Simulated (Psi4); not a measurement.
**CH4ClGe (SMILES [CH3][GeH][Cl]): a chain of runs**

Wanted: a series of 8 runs (UPBE0-D4/def2-SVP) of CH4ClGe. 

The results are computed with Psi4 1.11.

**1. Starting point**

CH4ClGe: 7 atoms, total charge 0, spin state doublet. As SMILES, `[CH3][GeH][Cl]`. The coordinates come from a PBE0-D4/def2-TZVP relaxation.

Bond lengths: C1–Ge2 1.957 Å, Ge2–Cl3 2.169 Å, C1–H4 1.092 Å, C1–H5 1.089 Å, C1–H6 1.091 Å, Ge2–H7 1.553 Å. Angles: C1–Ge2–Cl3 107.0°, C1–Ge2–H7 112.6°, Cl3–Ge2–H7 105.6°, Ge2–C1–H4 108.6°, Ge2–C1–H5 110.0°, Ge2–C1–H6 109.8°, H4–C1–H5 109.4°, H4–C1–H6 109.5°, H5–C1–H6 109.6°.

**2. The energy at UPBE0-D4/def2-SVP (density fitting) (run 1)**

job.py reads:

```python
import psi4

psi4.set_memory('1600 MB')
psi4.set_num_threads(1)
psi4.set_output_file('ch4clge.out', False)

molecule = psi4.geometry("""
0 2
C     -0.733100     0.438400    -0.261900
Ge     0.705400    -0.885500    -0.183100
Cl     1.017000    -1.361700     1.909500
H     -0.433400     1.314500     0.317300
H     -1.646200     0.021400     0.160800
H     -0.909900     0.729400    -1.298200
H      2.061400    -0.324500    -0.690100
symmetry c1
""")

psi4.set_options({
    'basis': 'def2-SVP',
    'reference': 'uks',
})

e_tot, wfn = psi4.energy("pbe0-d4", molecule=molecule, return_wfn=True)
print(f'total energy {e_tot:.8f} hartree = {e_tot * 27.211386:.5f} eV')
```

On the command line:

```sh
python job.py
```

ch4clge.out:

```text
[...]
  Running in c1 symmetry.
[...]
  Nuclear repulsion =  253.359726229940179
[...]
  Multiplicity = 2
[...]
  Nalpha       = 30
  Nbeta        = 29
[...]
    Number of basis functions: 84
[...]
   @DF-UKS iter   1: -2575.29955614247729   -2.08126e+00   2.87492e-02 ADIIS/DIIS
[...]
   @DF-UKS iter  10: -2576.82807276333187   -1.52399e-08   4.84663e-07 DIIS
[...]
   @S^2 Observed:                7.515459855E-01
[...]
    Orbital Energies [Eh]
    ---------------------
    Alpha Occupied:
       1A   -399.079514     2A   -101.660198     3A    -49.921195
       4A    -44.416277     5A    -44.415285     6A    -44.414044
       7A    -10.246827     8A     -9.511522     9A     -7.250834
      10A     -7.244913    11A     -7.243701    12A     -6.306573
      13A     -4.465982    14A     -4.463264    15A     -4.459285
      16A     -1.262208    17A     -1.260246    18A     -1.257204
      19A     -1.256701    20A     -1.254942    21A     -0.825501
      22A     -0.729422    23A     -0.539567    24A     -0.440820
      25A     -0.438952    26A     -0.376805    27A     -0.367751
      28A     -0.337215    29A     -0.310704    30A     -0.227033
    Alpha Virtual:
[...]
  @DF-UKS Final Energy: -2576.82807276333187
   => Energetics <=
    Nuclear Repulsion Energy =            253.3597262299401791
    One-Electron Energy =               -4088.4596603431305084
    Two-Electron Energy =                1344.1564154153654727
    DFT Exchange-Correlation Energy =     -85.8804119042356291
    Empirical Dispersion Energy =          -0.0041421612717750
    VV10 Nonlocal Energy =                  0.0000000000000000
    Total Energy =                      -2576.8280727633318747
[...]
 Multipole Moments:
 ------------------------------------------------------------------------------------
     Multipole            Electronic (a.u.)      Nuclear  (a.u.)        Total (a.u.)
 ------------------------------------------------------------------------------------
 L = 1.  Multiply by 2.5417464519 to convert [e a0] to [Debye]
 Dipole X            :          3.9578894           -4.3315621           -0.3736727
 Dipole Y            :         -5.1920229            5.6270475            0.4350246
 Dipole Z            :         -1.8128794            1.0954611           -0.7174183
 Magnitude           :                                                    0.9184588
[...]
```

Standard output:

```text
total energy -2576.82807276 hartree = -70119.06334 eV
```

Run time: 12 s. Hardware: 1 thread of Intel Xeon Platinum 8259CL at 2.50GHz (Skylake/Cascade Lake), shared host; peak memory 0.54 GiB.

**3. The distorted shape: the energy at UPBE0-D4/def2-SVP (density fitting) (run 2)**

input.dat reads:

```
memory 1.6 GB

molecule molecule1 {
  0 2
  C     -1.29702864     0.69346713     0.09826954
  Ge     1.42134239    -1.80834129     0.24717996
  Cl     1.92185147    -2.57324006     3.60843203
  H     -0.73067772     2.34905618     1.19279891
  H     -3.02253757    -0.09454867     0.89705677
  H     -1.63113222     1.24337743    -1.86005365
  H      3.98381101    -0.74820493    -0.71091119
  units au
  symmetry c1
}

set reference uks

set reference uhf
set stability_analysis follow
set max_attempts 5
energy("scf/def2-SVP")
set reference uks
set stability_analysis none
set guess read
set guess_mix false

energy("pbe0-d4/def2-SVP")
```

On the command line:

```sh
psi4 -i input.dat -o output.dat -n 1
```

output.dat:

```text
[...]
  Running in c1 symmetry.
[...]
  Nuclear repulsion =  278.987669063758574
[...]
  Multiplicity = 2
[...]
  Nalpha       = 30
  Nbeta        = 29
[...]
    Number of basis functions: 84
[...]
   @DF-UHF iter   1: -2573.49275365372569   -2.61502e+00   2.49670e-02 DIIS/ADIIS
[...]
   @DF-UKS iter   7: -2576.77442914705489   -4.57208e-08   9.34458e-07 DIIS
[...]
   @S^2 Observed:                7.514254920E-01
[...]
    Orbital Energies [Eh]
    ---------------------
    Alpha Occupied:
       1A   -399.063637     2A   -101.677213     3A    -49.907722
       4A    -44.402562     5A    -44.401304     6A    -44.400559
       7A    -10.232309     8A     -9.538336     9A     -7.276694
      10A     -7.271193    11A     -7.269518    12A     -6.296242
      13A     -4.456710    14A     -4.453025    15A     -4.448729
      16A     -1.262088    17A     -1.251923    18A     -1.249175
      19A     -1.246138    20A     -1.244763    21A     -0.892401
      22A     -0.716102    23A     -0.543680    24A     -0.437364
      25A     -0.430739    26A     -0.397164    27A     -0.394404
      28A     -0.374377    29A     -0.308743    30A     -0.205455
    Alpha Virtual:
[...]
  @DF-UKS Final Energy: -2576.77442914705489
   => Energetics <=
    Nuclear Repulsion Energy =            278.9876690637585739
    One-Electron Energy =               -4139.3973831665025500
    Two-Electron Energy =                1369.6077663527164532
    DFT Exchange-Correlation Energy =     -85.9681967933164941
    Empirical Dispersion Energy =          -0.0042846037104522
    VV10 Nonlocal Energy =                  0.0000000000000000
    Total Energy =                      -2576.7744291470544340
[...]
 Multipole Moments:
 ------------------------------------------------------------------------------------
     Multipole            Electronic (a.u.)      Nuclear  (a.u.)        Total (a.u.)
 ------------------------------------------------------------------------------------
 L = 1.  Multiply by 2.5417464519 to convert [e a0] to [Debye]
 Dipole X            :          4.1271588           -4.3743408           -0.2471820
 Dipole Y            :         -5.4743116            5.6924236            0.2181120
 Dipole Z            :         -0.9134102            0.8081754           -0.1052348
 Magnitude           :                                                    0.3460436
[...]
```

It took 13 s on 1 thread of Intel Xeon Platinum 8259CL at 2.50GHz (Skylake/Cascade Lake), shared host; peak memory 0.54 GiB.

Runs 3 to 6 aren't shown in full; the table further down has their settings and results.

**4. The distorted shape: the energy at UPBE0-D4/def2-SVP (density fitting) (run 7)**

input.in reads:

```
memory 1600 mb

molecule molecule1 {
  0 2
  C     -1.107016     1.009835    -2.772996
  Ge     0.331484    -0.314065    -2.694196
  Cl     1.017000    -1.361700     1.909500
  H     -0.807316     1.885935    -2.193796
  H     -2.020116     0.592835    -2.350296
  H     -1.283816     1.300835    -3.809296
  H      1.687484     0.246935    -3.201196
  symmetry c1
}

set {
  basis     def2-SVP
  reference uks
}

set reference uhf
set stability_analysis follow
set max_attempts 5
energy("scf")
set reference uks
set stability_analysis none
set guess read
set guess_mix false

energy("pbe0-d4")
```

On the command line:

```sh
psi4 input.in input.out -n 1
```

input.out:

```text
[...]
  Running in c1 symmetry.
[...]
  Nuclear repulsion =  170.146024299879087
[...]
  Multiplicity = 2
[...]
  Nalpha       = 30
  Nbeta        = 29
[...]
    Number of basis functions: 84
[...]
   @DF-UHF iter   1: -2573.53950339864286   -3.92018e+00   2.36775e-02 ADIIS/DIIS
[...]
   @DF-UKS iter  22: -2576.69812225649866   -1.76656e-08   5.69493e-07 DIIS
[...]
   @S^2 Observed:                8.132326299E-01
[...]
    Orbital Energies [Eh]
    ---------------------
    Alpha Occupied:
       1A   -399.083832     2A   -101.656572     3A    -49.926376
       4A    -44.422601     5A    -44.418945     6A    -44.418739
       7A    -10.251752     8A     -9.505982     9A     -7.255885
      10A     -7.235670    11A     -7.235632    12A     -6.309333
      13A     -4.473652    14A     -4.461560    15A     -4.460065
      16A     -1.267106    17A     -1.263335    18A     -1.261880
      19A     -1.254597    20A     -1.252340    21A     -0.797729
      22A     -0.739503    23A     -0.530919    24A     -0.447788
      25A     -0.444622    26A     -0.359219    27A     -0.354382
      28A     -0.304552    29A     -0.304214    30A     -0.243251
    Alpha Virtual:
[...]
  @DF-UKS Final Energy: -2576.69812225649866
   => Energetics <=
    Nuclear Repulsion Energy =            170.1460242998790875
    One-Electron Energy =               -3922.0723856637241624
    Two-Electron Energy =                1261.0357977175285669
    DFT Exchange-Correlation Energy =     -85.8048448475724399
    Empirical Dispersion Energy =          -0.0027137626096584
    VV10 Nonlocal Energy =                  0.0000000000000000
    Total Energy =                      -2576.6981222564986638
[...]
 Multipole Moments:
 ------------------------------------------------------------------------------------
     Multipole            Electronic (a.u.)      Nuclear  (a.u.)        Total (a.u.)
 ------------------------------------------------------------------------------------
 L = 1.  Multiply by 2.5417464519 to convert [e a0] to [Debye]
 Dipole X            :          3.5032916           -3.9893511           -0.4860595
 Dipole Y            :         -4.2524322            5.1040655            0.8516333
 Dipole Z            :         -4.9040148            3.3936366           -1.5103782
 Magnitude           :                                                    1.8007708
[...]
```

Wall time 24 s (1 thread of Intel Xeon Platinum 8259CL at 2.50GHz (Skylake/Cascade Lake), shared host); peak memory 0.5 GiB.

**5. The distorted shape: a single-point energy at UPBE0-D4/def2-SVP (density fitting) (run 8)**

job.in reads:

```
memory 1600 MB

molecule geom {
  0 2
  C
  Ge 1 R2
  Cl 2 R3 1 A3
  H 1 R4 2 A4 3 D4
  H 1 R5 4 A5 2 D5
  H 1 R6 5 A6 4 D6
  H 2 R7 1 A7 5 D7

  R2 = 1.956579
  R3 = 6.5058
  A3 = 107.04278
  R4 = 1.092174
  A4 = 108.64293
  D4 = 58.84321
  R5 = 1.089181
  A5 = 109.35054
  D5 = 120.04357
  R6 = 1.090806
  A6 = 109.5698
  D6 = -120.0582
  R7 = 1.55258
  A7 = 112.61133
  D7 = -176.42992
  symmetry c1
}

set reference uks

set reference uhf
set stability_analysis follow
set max_attempts 5
energy('scf/def2-SVP')
set reference uks
set stability_analysis none
set guess read
set guess_mix false

e, wfn = energy('pbe0-d4/def2-SVP', return_wfn=True)
```

On the command line:

```sh
psi4 -i job.in -o job.out -n 1
```

job.out:

```text
[...]
  Running in c1 symmetry.
[...]
  Nuclear repulsion =  150.512186243364454
[...]
  Multiplicity = 2
[...]
  Nalpha       = 30
  Nbeta        = 29
[...]
    Number of basis functions: 84
[...]
   @DF-UHF iter   1: -2573.51234647859519   -3.89320e+00   2.36398e-02 DIIS/ADIIS
[...]
   @DF-UKS iter  22: -2576.69314904168914   -1.73256e-07   3.90362e-07 DIIS
[...]
   @S^2 Observed:                7.586383825E-01
[...]
    Orbital Energies [Eh]
    ---------------------
    Alpha Occupied:
       1A   -399.069912     2A   -101.677480     3A    -49.912689
       4A    -44.408979     5A    -44.405287     6A    -44.404843
       7A    -10.242820     8A     -9.527092     9A     -7.278179
      10A     -7.256291    11A     -7.256282    12A     -6.295572
      13A     -4.460239    14A     -4.448007    15A     -4.445607
      16A     -1.253757    17A     -1.250105    18A     -1.247920
      19A     -1.240507    20A     -1.238157    21A     -0.818394
      22A     -0.731331    23A     -0.520111    24A     -0.440550
      25A     -0.437061    26A     -0.375993    27A     -0.349300
      28A     -0.321957    29A     -0.321823    30A     -0.229594
    Alpha Virtual:
[...]
  @DF-UKS Final Energy: -2576.69314904168914
   => Energetics <=
    Nuclear Repulsion Energy =            150.5121862433644537
    One-Electron Energy =               -3882.9654978884891534
    Two-Electron Energy =                1241.5682560663412914
    DFT Exchange-Correlation Energy =     -85.8057653895021701
    Empirical Dispersion Energy =          -0.0023280734031543
    VV10 Nonlocal Energy =                  0.0000000000000000
    Total Energy =                      -2576.6931490416886845
[...]
 Multipole Moments:
 ------------------------------------------------------------------------------------
     Multipole            Electronic (a.u.)      Nuclear  (a.u.)        Total (a.u.)
 ------------------------------------------------------------------------------------
 L = 1.  Multiply by 2.5417464519 to convert [e a0] to [Debye]
 Dipole X            :          1.0782385           -1.2969383           -0.2186998
 Dipole Y            :          6.2950599           -5.0872664            1.2077934
 Dipole Z            :          4.8913321           -5.7845950           -0.8932629
 Magnitude           :                                                    1.5180623
[...]
```

It took 23 s on 1 thread of Intel Xeon Platinum 8259CL at 2.50GHz (Skylake/Cascade Lake), shared host; peak memory 0.49 GiB.

**6. Overview of the runs**

```csv
run,start,partner,energy (Eh),dipole moment (D),HOMO energy (eV),LUMO energy (eV),wall time
1,–,base,-2576.828073,2.33,-6.18,-2.86,12 s
2,stable UHF solution,Ge2–Cl3 1.84 Å,-2576.774429,0.88,-5.59,-2.25,13 s
3,stable UHF solution,Ge2–Cl3 2.49 Å,-2576.810134,3.92,-6.65,-3.42,14 s
4,stable UHF solution,Ge2–Cl3 2.82 Å,-2576.778188,5.33,-6.95,-3.92,14 s
5,stable UHF solution,Ge2–Cl3 3.25 Å,-2576.740507,6.36,-6.84,-4.39,16 s
6,stable UHF solution,Ge2–Cl3 3.90 Å,-2576.711168,5.66,-6.59,-4.76,18 s
7,stable UHF solution,Ge2–Cl3 4.77 Å,-2576.698122,4.58,-6.24,-5.13,24 s
8,stable UHF solution,Ge2–Cl3 6.51 Å,-2576.693149,3.86,-6.00,-5.42,23 s
```

**7. Summary of results**

| quantity | value |
| --- | --- |
| distorted shape, run 8: total energy | -2576.69315 Eh |
| distorted shape, run 8: dipole moment | 3.86 D |
| distorted shape, run 8: HOMO energy (highest over α and β) | -6.00 eV |
| distorted shape, run 8: LUMO energy (lowest over α and β) | -5.42 eV |
| distorted shape, run 8: dispersion energy | -6.11 kJ/mol |
| distorted shape, run 8: ⟨S²⟩ | 0.759 |
| energy change with the Ge2–Cl3 bond stretched from 2.169 to 2.819 Å | 1.357 eV |
| energy change with the Ge2–Cl3 bond stretched from 2.169 to 3.253 Å | 2.383 eV |
| energy change with the Ge2–Cl3 bond stretched from 2.169 to 2.494 Å | 0.488 eV |
| energy change with the Ge2–Cl3 bond shortened from 2.169 to 1.843 Å | 1.460 eV |
| energy change with the Ge2–Cl3 bond stretched from 2.169 to 3.903 Å | 3.181 eV |
| energy change with the Ge2–Cl3 bond stretched from 2.169 to 6.506 Å | 3.671 eV |
| energy change with the Ge2–Cl3 bond stretched from 2.169 to 4.771 Å | 3.536 eV |

**Reading.** With the Ge2–Cl3 bond stretched from 2.169 to 2.819 Å the energy rises by 1.36 eV (31 kcal/mol). The first shape isn't relaxed at this level, so the change isn't measured from a minimum. With the Ge2–Cl3 bond stretched from 2.169 to 3.253 Å the energy rises by 2.38 eV (230 kJ/mol). With the Ge2–Cl3 bond stretched from 2.169 to 2.494 Å the energy rises by 0.49 eV (11.3 kcal/mol). With the Ge2–Cl3 bond shortened from 2.169 to 1.843 Å the energy rises by 1.46 eV (141 kJ/mol). With the Ge2–Cl3 bond stretched from 2.169 to 3.903 Å the energy rises by 3.18 eV (73 kcal/mol). With the Ge2–Cl3 bond stretched from 2.169 to 6.506 Å the energy rises by 3.67 eV (354 kJ/mol). The lowest energy is that of run 1; the highest lies 3.671 eV above it. Spin contamination of the reference: run 6 ⟨S²⟩ = 0.86. All runs together took 2.2 min, the longest 24 s.
